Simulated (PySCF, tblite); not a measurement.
# C₈H₇ClO₂: Lewis adducts, NMR shifts, part 4 of 4

tblite 0.8.0 and PySCF 2.14.0. Atoms count from 0. Earlier steps stand in the parts before.

## Step 20: NMR shifts (C8H8ClO3−): GIAO PBE0/pcSseg-1

Job settings and geometry (Å):

```
{"job": {"kind": "nmr", "xc": "PBE0", "basis": "pcSseg-1", "pop": false}, "charge": -1, "multiplicity": 1}
C      3.231252    -0.812430    -0.274017
O      1.867748    -0.753796    -0.017763
C      1.358775     0.619553     0.087609
O      1.768551     1.435982    -0.807790
C     -0.165182     0.383408     0.138423
C     -0.966956     0.983569    -0.829453
C     -2.352691     0.812675    -0.829400
C     -2.929322     0.026278     0.162827
Cl    -4.673794    -0.199128     0.181347
C     -2.153461    -0.586974     1.144697
C     -0.771755    -0.402015     1.122536
H      3.834690    -0.494544     0.601345
H      3.505563    -0.167389    -1.129151
H      3.485887    -1.860159    -0.508205
H     -0.453371     1.591789    -1.579847
H     -2.981728     1.282440    -1.589001
H     -2.630032    -1.198119     1.914464
H     -0.142027    -0.869596     1.882405
O      1.746150     1.045230     1.436843
H      2.174588     1.883096     1.228488
```

With the program's defaults for keys left out, this is: GIAO PBE0/pcSseg-1 NMR shielding, non-relativistic, gas phase.

The log of the run:

```text
coarse grid: 18536 points
cycle   1  E = -994.3649418059  dE =  2.029e+00  |g| = 1.192e+00  |ddm| = 4.483e+00
cycle   2  E = -990.1356050802  dE =  4.229e+00  |g| = 3.640e+00  |ddm| = 9.810e+00
cycle   3  E = -994.4219248404  dE = -4.286e+00  |g| = 9.709e-01  |ddm| = 9.659e+00
cycle   4  E = -994.6339486778  dE = -2.120e-01  |g| = 2.149e-01  |ddm| = 1.268e+00
cycle   5  E = -994.6402501784  dE = -6.302e-03  |g| = 1.303e-01  |ddm| = 3.783e-01
cycle   6  E = -994.6437376112  dE = -3.487e-03  |g| = 3.783e-02  |ddm| = 1.466e-01
cycle   7  E = -994.6440648996  dE = -3.273e-04  |g| = 1.797e-02  |ddm| = 5.902e-02
cycle   8  E = -994.6441282362  dE = -6.334e-05  |g| = 4.363e-03  |ddm| = 2.291e-02
cycle   9  E = -994.6441320700  dE = -3.834e-06  |g| = 1.312e-03  |ddm| = 6.129e-03
final grid: 178016 points
cycle  10  E = -994.7463340402  dE = -3.952e-05  |g| = 1.467e-02  |ddm| = 5.827e-02
cycle  11  E = -994.7462959941  dE =  3.805e-05  |g| = 2.062e-02  |ddm| = 3.455e-02
cycle  12  E = -994.7463728672  dE = -7.687e-05  |g| = 1.723e-03  |ddm| = 2.175e-02
cycle  13  E = -994.7463733600  dE = -4.928e-07  |g| = 6.212e-04  |ddm| = 2.358e-03
cycle  14  E = -994.7463734303  dE = -7.030e-08  |g| = 1.697e-04  |ddm| = 7.794e-04
cycle  15  E = -994.7463734362  dE = -5.895e-09  |g| = 4.656e-05  |ddm| = 2.234e-04
cycle  16  E = -994.7463734366  dE = -4.320e-10  |g| = 1.965e-05  |ddm| = 6.510e-05
converged SCF energy = -994.7463734366

GIAO shielding tensors (ppm)
atom      isotropic    diamagn.    paramagn.     s11        s22        s33       span
  0 C      139.953     238.502     -98.549    113.294    124.003    182.563     69.269
  1 O      231.818     404.835    -173.017    155.780    219.259    320.415    164.635
  2 C       68.793     235.073    -166.280     35.734     60.589    110.056     74.322
  3 O      202.747     403.455    -200.708    151.222    161.954    295.064    143.842
  4 C       21.560     258.959    -237.399    -69.177    -29.009    162.866    232.043
  5 C       49.834     248.080    -198.246    -52.401     29.096    172.807    225.209
  6 C       55.987     251.032    -195.045    -38.593     56.449    150.105    188.699
  7 C       48.787     256.008    -207.220    -45.927     81.770    110.520    156.447
  8 Cl     750.105    1144.590    -394.485    588.115    605.562   1056.639    468.524
  9 C       56.382     251.142    -194.760    -39.625     57.862    150.909    190.533
 10 C       47.479     248.254    -200.775    -52.617     27.776    167.277    219.893
 11 H       28.109      27.722       0.388     23.351     26.070     34.907     11.556
 12 H       27.073      28.599      -1.526     22.226     26.412     32.582     10.356
 13 H       28.830      28.209       0.621     24.635     26.793     35.060     10.425
 14 H       22.893      33.179     -10.285     18.462     21.101     29.117     10.655
 15 H       24.430      30.459      -6.029     20.045     24.364     28.880      8.835
 16 H       24.492      30.340      -5.848     20.192     24.308     28.975      8.783
 17 H       23.445      31.827      -8.382     19.162     21.715     29.458     10.297
 18 O      171.993     391.752    -219.759     14.769    192.550    308.660    293.891
 19 H       31.032      34.215      -3.183     26.522     28.196     38.377     11.855
```

It took 69 s on 1 thread of Arm Neoverse V1, shared host; peak memory 1.4 GiB.

No reference compound was run at this level, so shieldings alone are listed. Atoms listed in one row are averaged.

```csv
atoms,environment,σ (ppm)
C4,carbon bonded to 3 C,21.6
"C5, C10","carbon bonded to 2 C, H",48.7
C7,"carbon bonded to 2 C, Cl",48.8
"C6, C9","carbon bonded to 2 C, H",56.2
C2,"carbon bonded to C, 3 O",68.8
C0,"carbon bonded to O, 3 H",140.0
"H14, H17",hydrogen on a carbon bonded to 2 C,23.17
"H15, H16",hydrogen on a carbon bonded to 2 C,24.46
"H11, H12, H13",hydrogen on a carbon bonded to O,28.00
H19,hydrogen on an oxygen bonded to C,31.03
O18,"oxygen bonded to C, H",172.0
O3,oxygen bonded to C,202.7
O1,oxygen bonded to 2 C,231.8
Cl8,chlorine bonded to C,750
```

Ring of atoms C4, C5, C6, C7, C9, C10: NICS(0) -9.4, NICS(1) -11.2, NICS(1)zz -26.7 ppm (means of both faces).

## Step 21: Spectra of the species

Job settings and geometry (Å):

```
{"job": {"kind": "la", "atoms": [2], "partners": ["H-", "OH-"], "geom": {"xc": "PBE0", "basis": "ma-def2-SVP", "d3": "d3bj", "grid": 1}, "level": {"xc": "wB97X", "basis": "ma-def2-SVP", "d3": "d3bj", "solvents": ["dichloromethane"]}, "spectra": true}, "charge": 0, "multiplicity": 1}
C      3.431597    -0.499281    -0.078981
O      2.036487    -0.570675     0.164564
C      1.281204     0.340223    -0.458228
O      1.735807     1.180583    -1.196414
C     -0.163681     0.200226    -0.140386
C     -1.054812     1.106015    -0.725013
C     -2.417478     1.022793    -0.466266
C     -2.884231     0.022188     0.386325
Cl    -4.583721    -0.091792     0.713640
C     -2.011477    -0.889409     0.979710
C     -0.649558    -0.795820     0.713330
H      3.835606     0.466080     0.259231
H      3.646037    -0.612372    -1.151540
H      3.883152    -1.320297     0.488976
H     -0.657225     1.877491    -1.387389
H     -3.118605     1.725372    -0.918744
H     -2.400313    -1.663397     1.642707
H      0.047070    -1.500620     1.168612
```

The log of the run:

```text
nmr COC(=O)c1ccc(Cl)cc1 +0: GIAO PBE0/pcSseg-1 NMR shielding, non-relativistic, gas phase
nmr CO[C@H]([O-])c1ccc(Cl)cc1 -1: GIAO PBE0/pcSseg-1 NMR shielding, non-relativistic, gas phase
nmr CO[C@]([O-])(O)c1ccc(Cl)cc1 -1: GIAO PBE0/pcSseg-1 NMR shielding, non-relativistic, gas phase
```

Run time: 2.9 min. Hardware: 1 thread of Arm Neoverse V1, shared host; peak memory 1.4 GiB.

This step only lists the spectra that were run on the species above.

## Step 22: Summary of results

The summary covers parts 1 to 4.

| quantity | value |
| --- | --- |
| strongest single infrared mode (GFN2-xTB) | 1743 cm⁻¹, 405 km/mol |
| zero-point energy (GFN2-xTB) | 80.7 kcal/mol |
| point group | Cs |
| rotational constants (main isotopes) | 3.46, 0.42, 0.38 GHz |
| surface potential, least and greatest | -1.51 V and 1.07 V |
| binding enthalpy (−ΔH), H- (wB97X-D3(BJ)/ma-def2-SVP) | 170.5 kJ/mol |
| binding enthalpy (−ΔH), OH- (wB97X-D3(BJ)/ma-def2-SVP) | 169.3 kJ/mol |
| shieldings of C, H (PBE0/pcSseg-1, a mean where the table joins atoms) | C2 14.9, C7 33.2, C5 46.9, C6 50.4, C4 52.8, C0 131.7, H14 23.0, H15 23.8 ppm and more |

**Reading.** All 48 modes are real, so the xTB geometry is a minimum. The strongest single mode, at 1743 cm⁻¹, moves mainly C2 and O3. Unscaled tight-binding wavenumbers are off by several per cent, some by more. Its intensities can rank the bands wrongly. The optimisation took 6 steps and gained 0.040 eV; among the close pairs (by a distance rule), C5–H14 changed most, from 1.079 to 1.092 Å (PBE0/ma-def2-SVP). At wB97X-D3(BJ)/ma-def2-SVP the binding enthalpy (−ΔH) runs from 169.3 kJ/mol (OH-) to 170.5 kJ/mol (H-). At PBE0/pcSseg-1: The largest span, 681 ppm, is at O3, where the paramagnetic term is -484 ppm. NICS(1)zz of -26 ppm above the planar ring from C4 marks a diatropic (aromatic) ring current.
